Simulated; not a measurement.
# Molecular dynamics of Na7C4O12, charge -1

The input (input.yaml):

```yaml
accuracy: low
crystal:
  lattice:
    - [-9.0092, 0.0, 0.0]
    - [0.0, -5.29745, 0.0]
    - [-1.202558, 0.0, 5.990999]
  atoms:
    - { symbol: Na, position: [0.50179528, 0.54961578, 0.01119235] }
    - { symbol: Na, position: [0.79310958, 0.54852829, 0.74857941] }
    - { symbol: Na, position: [0.18363929, 0.4712451, 0.28182089] }
    - { symbol: C, position: [0.83888232, 0.44683528, 0.22142963] }
    - { symbol: C, position: [0.17580415, 0.46911489, 0.75734604] }
    - { symbol: O, position: [0.92235129, 0.61779586, 0.28369802] }
    - { symbol: O, position: [0.08349821, 0.63090739, 0.66563043] }
    - { symbol: O, position: [0.14255876, 0.23652289, 0.77558912] }
    - { symbol: O, position: [0.87497865, 0.2162773, 0.25609731] }
    - { symbol: O, position: [0.72685338, 0.50886232, 0.13161091] }
    - { symbol: O, position: [0.2845966, 0.56866307, 0.82315894] }
    - { symbol: Na, position: [-0.03287321, -0.11258174, 0.00230116] }
    - { symbol: Na, position: [0.0422778, 0.02938246, 0.53927048] }
    - { symbol: Na, position: [0.35605824, -0.03354086, 0.78291866] }
    - { symbol: Na, position: [0.64569419, -0.02305118, 0.28146106] }
    - { symbol: C, position: [0.31654243, 0.03960534, 0.24705195] }
    - { symbol: C, position: [0.67042355, 0.07789643, 0.72123659] }
    - { symbol: O, position: [0.38146407, 0.2330401, 0.29415241] }
    - { symbol: O, position: [0.59257786, 0.27527225, 0.70115125] }
    - { symbol: O, position: [0.61409407, 0.85048271, 0.65293197] }
    - { symbol: O, position: [0.40564345, 0.83295741, 0.2552269] }
    - { symbol: O, position: [0.19254222, 0.02150047, 0.1928088] }
    - { symbol: O, position: [0.79239982, 0.0837691, 0.79567123] }
total_charge: -1
basis:
  ecutwfc: 420.0
kpoints:
  mp_grid: { grid: [1, 2, 2] }
hamiltonian:
  xc: pbe
scf:
  occupations: { method: fermi_dirac, width: 0.05 }
  lower_state_search: "off"
md:
  timestep: 1
  n_steps: 310
  ensemble: nvt_langevin
  temperature: 1120.0
  initial_velocities: maxwell_boltzmann
  seed: 850887
  friction: 0.02
```

Launched with:

```bash
$ dft run input.yaml --threads 1 --pin off --max-ram 3072MiB --backend cpu --events-out ev --progress --plain --runs-dir out
```

It goes on from the last frame of an earlier run, with new velocities.

Output, in part (step lines):

```
md step     0: t =     0.00 fs  T =  1071.3 K  F+E_penalty+E_count = -18221.18090884 eV  E_kin = 3.184966 eV  (10 SCF iters)
md step     1: t =     1.00 fs  T =  1006.4 K  F+E_penalty+E_count = -18221.08641073 eV  E_kin = 2.991925 eV  (9 SCF iters)
md step     2: t =     2.00 fs  T =   927.7 K  F+E_penalty+E_count = -18220.97320457 eV  E_kin = 2.758144 eV  (9 SCF iters)
md step     3: t =     3.00 fs  T =   817.1 K  F+E_penalty+E_count = -18220.88542852 eV  E_kin = 2.429102 eV  (9 SCF iters)
md step     4: t =     4.00 fs  T =   861.5 K  F+E_penalty+E_count = -18220.85763743 eV  E_kin = 2.561082 eV  (9 SCF iters)
md step     5: t =     5.00 fs  T =   766.9 K  F+E_penalty+E_count = -18220.87581062 eV  E_kin = 2.279845 eV  (7 SCF iters)
md step     6: t =     6.00 fs  T =   836.1 K  F+E_penalty+E_count = -18220.94045536 eV  E_kin = 2.485841 eV  (7 SCF iters)
md step     7: t =     7.00 fs  T =   782.7 K  F+E_penalty+E_count = -18221.00328405 eV  E_kin = 2.326983 eV  (7 SCF iters)
[... lines left out ...]
md step   310: t =   310.00 fs  T =  1413.6 K  F+E_penalty+E_count = -18219.71946696 eV  E_kin = 4.202630 eV  (9 SCF iters)
```

The steps, from the saved trajectory:

| time (fs) | T (K) | potential energy less start (eV) |
| --- | --- | --- |
| 0.0 | 1071 | 0.000 |
| 10.0 | 728 | 0.399 |
| 20.0 | 940 | 0.365 |
| 30.0 | 1031 | 0.735 |
| 40.0 | 937 | 1.032 |
| 50.0 | 941 | 0.906 |
| 60.0 | 958 | 1.053 |
| 70.0 | 1024 | 1.242 |
| 80.0 | 892 | 1.346 |
| 90.0 | 957 | 1.754 |
| 100.0 | 1448 | 0.811 |
| 110.0 | 1362 | 0.812 |
| 120.0 | 1242 | 0.771 |
| 130.0 | 1199 | -0.212 |
| 140.0 | 995 | 0.744 |
| 150.0 | 1260 | 0.238 |
| 160.0 | 1212 | 0.781 |
| 170.0 | 988 | 0.572 |
| 180.0 | 951 | 0.868 |
| 190.0 | 1052 | -0.085 |
| 200.0 | 1190 | -0.051 |
| 210.0 | 965 | 0.296 |
| 220.0 | 907 | 0.818 |
| 230.0 | 935 | 0.888 |
| 240.0 | 1014 | 0.580 |
| 250.0 | 1246 | 0.367 |
| 260.0 | 1302 | 0.958 |
| 270.0 | 1145 | 1.264 |
| 280.0 | 1284 | 1.628 |
| 290.0 | 1443 | 2.145 |
| 300.0 | 1703 | 1.572 |
| 310.0 | 1414 | 1.461 |

The run went to its last step. A run of 0.31 ps of so small a system gives no equilibrium averages. Limits of this set-up: coarse k mesh, low accuracy level, charged cell in a uniform background, uncorrected.

Mean squared displacements from the first frame to the last, about the centre of mass: Na 0.23 Å², C 0.16 Å², O 0.36 Å².

Last frame:

```xyz
23
Lattice="-9.0092 0.0000 0.0000 0.0000 -5.2975 0.0000 -1.2026 0.0000 5.9910" Properties=species:S:1:pos:R:3
Na -4.579 -3.009 -0.181
Na -8.431 -2.856 4.252
Na -1.467 -2.978 1.321
C -7.667 -2.460 1.465
C -2.659 -2.972 4.396
O -8.576 -3.362 2.086
O -2.419 -4.160 4.346
O -1.734 -1.955 4.148
O -8.104 -1.229 1.453
O -6.648 -2.945 0.860
O -3.807 -2.581 4.990
Na -0.130 -0.032 0.059
Na -0.941 -0.423 3.259
Na -4.162 -0.284 4.391
Na -6.449 0.171 1.903
C -3.448 -0.183 1.433
C -7.062 -0.085 4.672
O -3.970 -1.123 2.140
O -6.442 -1.106 4.910
O -6.454 -4.289 4.122
O -3.908 -4.176 1.250
O -2.132 -0.467 1.145
O -8.386 -0.202 4.859
```

The run took 28 min on 1 thread of Arm Neoverse V1, on a shared host, peak memory 0.6 GiB.
